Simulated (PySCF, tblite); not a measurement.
# C3H11B2Cl2Ga: geometry, infrared bands and NMR shifts

What infrared bands and NMR shifts should C3H11B2Cl2Ga (`CB(C)[B@H-]1[Cl+][Ga@H-]([CH3])[Cl+]1`) show?

Computed with tblite 0.8.0 and PySCF 2.14.0, with density-fitted response routines of our own, on a single molecule in the gas phase. Atoms are numbered from 0 throughout.

## 1. The starting structure

19 atoms, charge 0, multiplicity 1; geometry from: force field or distance geometry start.

Bonds of the start (Å): C0–B1 1.60, B1–C2 1.57, B1–B3 1.67, B3–Cl4 1.88, Cl4–Ga5 2.20, Ga5–C6 1.99, Ga5–Cl7 2.19, Cl7–B3 1.85, C0–H8 1.11, C0–H9 1.11, C0–H10 1.09, C2–H11 1.13, C2–H12 1.13, C2–H13 1.11, B3–H14 1.20, Ga5–H15 1.59, C6–H16 1.12, C6–H17 1.12, C6–H18 1.11.

## 2. Optimising the geometry with GFN2-xTB

The job: settings as JSON, then the geometry in Å.

```
{"job": {"kind": "relax", "xc": "GFN2-xTB", "basis": "xTB"}, "charge": 0, "multiplicity": 1}
C     -1.945100    -1.468400    -0.210900
B     -1.756800     0.118100    -0.246400
C     -2.917300     1.030900    -0.783500
B     -0.232500     0.729000     0.040300
Cl     0.658900    -0.368500     1.276500
Ga     2.241400    -0.578600    -0.233200
C      3.915600     0.400200     0.233700
Cl     0.836700     0.563500    -1.462500
H     -2.589600    -1.748900     0.654300
H     -2.466200    -1.721800    -1.161800
H     -0.996200    -1.993300    -0.075600
H     -3.615600     0.351900    -1.347300
H     -3.511800     1.452100     0.077200
H     -2.538700     1.812400    -1.471800
H     -0.218200     1.860500     0.439600
H      2.451900    -2.103000    -0.651800
H      4.260400     0.015900     1.229200
H      4.700600     0.168400    -0.526600
H      3.712700     1.488800     0.258700
```

Command:

```bash
OMP_NUM_THREADS=1 python probes_run.py task.json out
```

This one command runs all jobs of the session in turn.

Output:

```text
step      E/eV     max force
  0    -676.68467    1.295
  1    -676.85182    0.845
  2    -676.98525    0.807
  3    -677.02434    0.609
  4    -677.06238    0.398
  5    -677.08571    0.518
  6    -677.11857    0.424
  7    -677.13553    0.281
  8    -677.14703    0.222
  9    -677.15549    0.258
 10    -677.16448    0.236
 11    -677.17075    0.178
 12    -677.17449    0.165
 13    -677.17755    0.159
 14    -677.18156    0.168
 15    -677.18584    0.161
 16    -677.18880    0.127
 17    -677.19019    0.092
 18    -677.19098    0.091
 19    -677.19169    0.069
 20    -677.19238    0.076
 21    -677.19310    0.073
 22    -677.19396    0.120
 23    -677.19504    0.131
 24    -677.19616    0.091
 25    -677.19702    0.067
 26    -677.19765    0.061
 27    -677.19828    0.084
 28    -677.19895    0.081
 29    -677.19955    0.055
 30    -677.19999    0.056
 31    -677.20036    0.053
 32    -677.20077    0.057
 33    -677.20125    0.063
 34    -677.20175    0.061
 35    -677.20223    0.055
 36    -677.20272    0.077
 37    -677.20331    0.096
 38    -677.20397    0.090
 39    -677.20462    0.076
 40    -677.20527    0.075
 41    -677.20606    0.104
 42    -677.20701    0.104
 43    -677.20793    0.073
 44    -677.20873    0.072
 45    -677.20949    0.075
 46    -677.21041    0.105
 47    -677.21160    0.098
 48    -677.21294    0.096
 49    -677.21431    0.096
 50    -677.21592    0.149
 51    -677.21812    0.195
 52    -677.22069    0.168
 53    -677.22289    0.119
 54    -677.22424    0.073
 55    -677.22512    0.082
 56    -677.22586    0.079
 57    -677.22636    0.093
 58    -677.22706    0.091
 59    -677.22757    0.052
 60    -677.22803    0.050
 61    -677.22830    0.038
 62    -677.22857    0.039
 63    -677.22883    0.049
 64    -677.22917    0.061
 65    -677.22956    0.053
 66    -677.22997    0.051
 67    -677.23038    0.044
 68    -677.23080    0.054
 69    -677.23123    0.057
 70    -677.23156    0.042
 71    -677.23177    0.035
 72    -677.23194    0.037
 73    -677.23214    0.037
 74    -677.23233    0.027
 75    -677.23247    0.023
 76    -677.23258    0.023
 77    -677.23269    0.028
 78    -677.23284    0.035
 79    -677.23301    0.033
 80    -677.23316    0.028
 81    -677.23332    0.035
 82    -677.23352    0.042
 83    -677.23377    0.038
 84    -677.23398    0.027
 85    -677.23412    0.024
 86    -677.23421    0.021
 87    -677.23434    0.026
 88    -677.23447    0.027
 89    -677.23457    0.021
 90    -677.23461    0.014
 91    -677.23464    0.011
 92    -677.23468    0.012
 93    -677.23471    0.013
 94    -677.23474    0.015
 95    -677.23476    0.013
 96    -677.23480    0.015
 97    -677.23485    0.016
 98    -677.23490    0.016
 99    -677.23494    0.018
100    -677.23498    0.016
101    -677.23503    0.014
102    -677.23506    0.013
103    -677.23510    0.013
104    -677.23513    0.016
105    -677.23518    0.019
106    -677.23525    0.019
107    -677.23532    0.018
108    -677.23536    0.012
109    -677.23538    0.011
110    -677.23541    0.011
111    -677.23544    0.015
112    -677.23547    0.015
113    -677.23551    0.015
114    -677.23555    0.015
115    -677.23560    0.020
116    -677.23565    0.019
117    -677.23569    0.014
118    -677.23571    0.009
```

Relaxation path: (not every step is listed)

| step | energy from step 0 (eV) | largest force (eV/Å) |
| --- | --- | --- |
| 0 | 0.0000 | 1.2952 |
| 1 | -0.1671 | 0.8446 |
| 2 | -0.3006 | 0.8070 |
| 3 | -0.3397 | 0.6093 |
| 4 | -0.3777 | 0.3976 |
| 5 | -0.4010 | 0.5183 |
| 6 | -0.4339 | 0.4238 |
| 7 | -0.4509 | 0.2809 |
| 8 | -0.4624 | 0.2222 |
| 18 | -0.5063 | 0.0914 |
| 28 | -0.5143 | 0.0809 |
| 38 | -0.5193 | 0.0904 |
| 48 | -0.5283 | 0.0958 |
| 58 | -0.5424 | 0.0906 |
| 68 | -0.5461 | 0.0536 |
| 78 | -0.5482 | 0.0346 |
| 88 | -0.5498 | 0.0273 |
| 98 | -0.5502 | 0.0163 |
| 108 | -0.5507 | 0.0119 |
| 113 | -0.5508 | 0.0154 |
| 114 | -0.5509 | 0.0149 |
| 115 | -0.5509 | 0.0201 |
| 116 | -0.5510 | 0.0191 |
| 117 | -0.5510 | 0.0145 |
| 118 | -0.5510 | 0.0087 |

Close pairs (by a distance rule), those that changed most:

| bond | before (Å) | after (Å) | change (Å) |
| --- | --- | --- | --- |
| Ga5–Cl7 | 2.188 | 2.293 | +0.105 |
| Cl4–Ga5 | 2.197 | 2.284 | +0.087 |
| B3–Cl7 | 1.852 | 1.919 | +0.067 |
| B3–Cl4 | 1.878 | 1.920 | +0.042 |
| C2–H12 | 1.128 | 1.090 | -0.038 |
| C2–H11 | 1.125 | 1.088 | -0.038 |
| Ga5–H15 | 1.595 | 1.564 | -0.030 |
| B1–B3 | 1.667 | 1.696 | +0.029 |

The end geometry stands in the next job.

## 3. Infrared spectrum with GFN2-xTB

The job: settings as JSON, then the geometry in Å.

```
{"job": {"kind": "ir", "xc": "GFN2-xTB", "basis": "xTB"}, "charge": 0, "multiplicity": 1}
C     -1.728768    -1.443982    -0.341235
B     -1.747738     0.135036    -0.329695
C     -3.048113     0.881861    -0.822029
B     -0.361378     0.992054     0.140472
Cl     0.650188     0.051936     1.474571
Ga     2.166210    -0.571974    -0.116232
C      4.003793     0.191411     0.243732
Cl     0.851968     0.854809    -1.339485
H     -2.087701    -1.795323     0.628303
H     -2.378698    -1.894818    -1.088177
H     -0.725656    -1.866211    -0.465169
H     -3.838679     0.233608    -1.192783
H     -3.461322     1.481538    -0.011519
H     -2.804835     1.595834    -1.608175
H     -0.383880     2.126978     0.469880
H      1.812426    -2.026880    -0.569331
H      4.469941    -0.266081     1.120276
H      4.691705     0.064381    -0.595469
H      3.910735     1.265073     0.440093
```

Output:

```text
mode    cm-1     km/mol
  1      15.2      0.53
  2      34.9      2.52
  3      56.1      0.02
  4      58.7      0.31
  5      70.3      0.42
  6      93.0      0.92
  7     102.3      0.93
  8     117.9      2.13
  9     160.6      2.19
 10     172.2     12.12
 11     220.9     22.81
 12     254.5      9.15
 13     305.4     26.64
 14     341.4      2.68
 15     369.5      5.65
 16     427.5     11.08
 17     461.6     99.28
 18     512.2     48.85
 19     536.8    128.57
 20     566.2      4.93
 21     630.9    118.21
 22     655.3      2.69
 23     678.6    132.86
 24     680.4     74.81
 25     832.9     54.31
 26     855.9     63.28
 27     880.6      5.27
 28     971.7     56.86
 29    1008.9     95.53
 30    1108.6     77.21
 31    1131.4     75.57
 32    1290.0      6.44
 33    1373.9     45.57
 34    1384.1     20.07
 35    1439.3      0.04
 36    1449.2      1.09
 37    1469.1      4.37
 38    1482.1      2.06
 39    1487.0      2.29
 40    1494.4      3.90
 41    1629.2    381.07
 42    2540.9     76.23
 43    2921.7     21.54
 44    2932.0     78.24
 45    2948.2     18.93
 46    2956.5     11.03
 47    2985.8     12.30
 48    3001.3     25.90
 49    3017.9     17.63
 50    3026.9      6.59
 51    3031.3     68.96
```

The strongest bands and the atoms that carry them (share of the mass-weighted mode):

| cm⁻¹ | km/mol | atoms |
| --- | --- | --- |
| 462 | 99.3 | H15 50 %, B3 30 % |
| 537 | 128.6 | H15 76 %, H18 11 % |
| 631 | 118.2 | H16 39 %, H17 33 %, C6 17 % |
| 679 | 132.9 | H18 21 %, H15 11 % |
| 1009 | 95.5 | H14 74 %, B3 14 % |
| 1109 | 77.2 | B1 55 %, C0 11 % |
| 1629 | 381.1 | H15 98 % |
| 2932 | 78.2 | H10 92 % |

## 4. Nuclear shieldings: PBE0/pcSseg-1

Same as in step 3 but for these lines:

```diff
@@ -1,2 +1,2 @@
-{"job": {"kind": "ir", "xc": "GFN2-xTB", "basis": "xTB"}, "charge": 0, "multiplicity": 1}
+{"job": {"kind": "nmr", "xc": "PBE0", "basis": "pcSseg-1"}, "charge": 0, "multiplicity": 1}
 C     -1.728768    -1.443982    -0.341235
```

Method: GIAO PBE0/pcSseg-1 NMR shielding, non-relativistic, gas phase.

Output:

```text
coarse grid: 73144 points
cycle   1  E = -3014.7857949695  dE =  3.600e-02  |g| = 1.096e+00  |ddm| = 3.948e+00
cycle   2  E = -3014.7093876389  dE =  7.641e-02  |g| = 1.295e+00  |ddm| = 1.531e+00
cycle   3  E = -3014.9289271570  dE = -2.195e-01  |g| = 8.036e-02  |ddm| = 9.316e-01
cycle   4  E = -3014.9296837442  dE = -7.566e-04  |g| = 3.408e-02  |ddm| = 9.354e-02
cycle   5  E = -3014.9299695519  dE = -2.858e-04  |g| = 4.000e-03  |ddm| = 3.324e-02
cycle   6  E = -3014.9299735641  dE = -4.012e-06  |g| = 1.250e-03  |ddm| = 5.955e-03
final grid: 151920 points
cycle   7  E = -3014.9299302595  dE = -3.059e-08  |g| = 1.250e-03  |ddm| = 3.126e-03
cycle   8  E = -3014.9299301432  dE =  1.163e-07  |g| = 1.403e-03  |ddm| = 2.933e-03
cycle   9  E = -3014.9299306666  dE = -5.234e-07  |g| = 1.263e-04  |ddm| = 1.508e-03
cycle  10  E = -3014.9299306702  dE = -3.590e-09  |g| = 1.153e-05  |ddm| = 1.389e-04
cycle  11  E = -3014.9299306702  dE = -2.137e-11  |g| = 2.986e-06  |ddm| = 1.546e-05
converged SCF energy = -3014.9299306702

GIAO shielding tensors (ppm)
atom      isotropic    diamagn.    paramagn.     s11        s22        s33       span
  0 C      166.895     253.461     -86.566    147.788    170.952    181.945     34.157
  1 B        2.853     188.606    -185.753    -61.291    -57.537    127.388    188.679
  2 C      168.126     251.630     -83.504    145.764    175.791    182.823     37.059
  3 B       97.791     189.399     -91.608     87.080     97.365    108.928     21.848
  4 Cl     932.517    1151.707    -219.190    751.319   1008.944   1037.288    285.969
  5 Ga    1387.397    2639.514   -1252.118   1159.040   1256.278   1746.872    587.831
  6 C      183.000     253.342     -70.342    171.276    181.550    196.173     24.896
  7 Cl     940.747    1151.329    -210.582    745.254   1000.961   1076.025    330.770
  8 H       30.781      30.557       0.224     25.714     30.482     36.147     10.433
  9 H       30.303      30.535      -0.232     26.525     28.907     35.478      8.953
 10 H       29.399      32.916      -3.518     24.352     29.125     34.720     10.368
 11 H       30.383      29.511       0.871     26.564     29.684     34.900      8.336
 12 H       30.694      29.440       1.253     26.523     29.328     36.231      9.709
 13 H       30.500      30.193       0.307     26.858     29.928     34.713      7.855
 14 H       27.299      31.056      -3.757     23.658     26.341     31.900      8.242
 15 H       25.584      28.949      -3.365     18.688     21.762     36.302     17.615
 16 H       31.227      28.784       2.443     26.556     27.963     39.163     12.607
 17 H       31.211      28.209       3.002     26.538     27.675     39.421     12.883
 18 H       30.859      31.434      -0.575     25.686     29.539     37.351     11.665
```

It took 98 s on 1 thread of Arm Neoverse N1, shared host; peak memory 0.97 GiB.

Shifts follow as δ = σ(reference) − σ, with reference shieldings (ppm) from runs at the same level and on the same kind of geometry: ¹H TMS 31.72, ¹³C TMS 186.9, ¹¹B BF3·OEt2 100.1, ³⁵Cl HCl 950. The references are single molecules in the gas phase. Atoms listed in one row are averaged.

| atoms | environment | σ (ppm) | δ (ppm) |
| --- | --- | --- | --- |
| C0, C2 | methyl carbon bonded to B | 167.5 | 19.4 |
| C6 | methyl carbon bonded to Ga | 183.0 | 3.9 |
| H15 | hydrogen on a Ga bonded to C, 2 Cl, in a 4-membered ring | 25.58 | 6.13 |
| H14 | hydrogen on a boron bonded to B, 2 Cl, in a 4-membered ring | 27.30 | 4.42 |
| H8, H9, H10, H11, H12, H13 | hydrogen on a methyl carbon bonded to B | 30.34 | 1.37 |
| H16, H17, H18 | hydrogen on a methyl carbon bonded to Ga | 31.10 | 0.62 |
| B1 | boron bonded to 2 C, B | 2.9 | 97.2 |
| B3 | boron bonded to B, 2 Cl, H, in a 4-membered ring | 97.8 | 2.3 |
| Cl4, Cl7 | chlorine bonded to B, Ga, in a 4-membered ring | 937 | 13 |
| Ga5 | Ga bonded to C, 2 Cl, H, in a 4-membered ring | 1387 | – |

Charges from the same density, by scheme (e):

| atoms | Mulliken | IAO | Hirshfeld | ESP fit |
| --- | --- | --- | --- | --- |
| C0, C2 | -0.51 | -0.56 | -0.20 | -0.75 |
| B1 | 0.38 | 0.23 | 0.13 | 0.69 |
| B3 | -0.12 | -0.20 | -0.02 | -0.10 |
| Cl4, Cl7 | -0.25 | -0.03 | 0.01 | -0.14 |
| Ga5 | 0.70 | 0.60 | 0.39 | 0.72 |
| C6 | -0.67 | -0.71 | -0.24 | -0.70 |

Mayer bond orders: C0–B1 1.05, B1–C2 1.06, B1–B3 0.92, B3–Cl4 0.63, Cl4–Ga5 0.50, Ga5–C6 0.94, Ga5–Cl7 0.48, Cl7–B3 0.65.

## 5. Summary of results

```
                                                                quantity                       value
                               strongest single infrared mode (GFN2-xTB)       1629 cm⁻¹, 381 km/mol
                                            zero-point energy (GFN2-xTB)               83.2 kcal/mol
 ¹³C shifts against TMS (PBE0/pcSseg-1, means over atoms taken as alike)               19.4, 3.9 ppm
  ¹H shifts against TMS (PBE0/pcSseg-1, means over atoms taken as alike)  6.13, 4.42, 1.37, 0.62 ppm
                             ¹¹B shifts against BF3·OEt2 (PBE0/pcSseg-1)               97.2, 2.3 ppm
³⁵Cl shifts against HCl (PBE0/pcSseg-1, means over atoms taken as alike)                      13 ppm
                                        shieldings of Ga (PBE0/pcSseg-1)              Ga5 1387.4 ppm
```

In words: The optimisation took 118 steps and gained 0.551 eV; among the close pairs (by a distance rule), Ga5–Cl7 changed most, from 2.188 to 2.293 Å. No mode is imaginary among the 51: a minimum at this level. The strongest single mode, at 1629 cm⁻¹, moves mainly H15. Unscaled tight-binding wavenumbers are off by several per cent, some by more. Its intensities can rank the bands wrongly. At PBE0/pcSseg-1: The largest span, 588 ppm, is at Ga5, where the paramagnetic term is -1252 ppm. Spin-orbit coupling is left out, which matters for shieldings and couplings at and beside the heavy atoms.
